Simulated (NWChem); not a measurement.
|  | SMILES | formula | geometry optimised at |
|---|---|---|---|
| A | C=C=CBr | C3H3Br | PBE-D3(BJ)/def2-SVP |
| B | F[C@@H]1N=C[SiH2]1 | C2H4FNSi | B3LYP/6-31G* (spherical d) |
| C | C1[C@H](C1(Cl)Cl)F | C3H3Cl2F | PBE-D3(BJ)/def2-SVP |
| D | C[SiH2]N[SiH3] | CH9NSi2 | PBE0/def2-SVP |

Rank by solvation free energy in water, lowest first, as NWChem gives it at M06-2X/6-31G* with SMD on gas-phase geometries. Flexible species stand in one conformer each, which need not be the lowest.

B (-2.5 kcal/mol), C (-1.9 kcal/mol), A (-0.7 kcal/mol), D (1.7 kcal/mol)
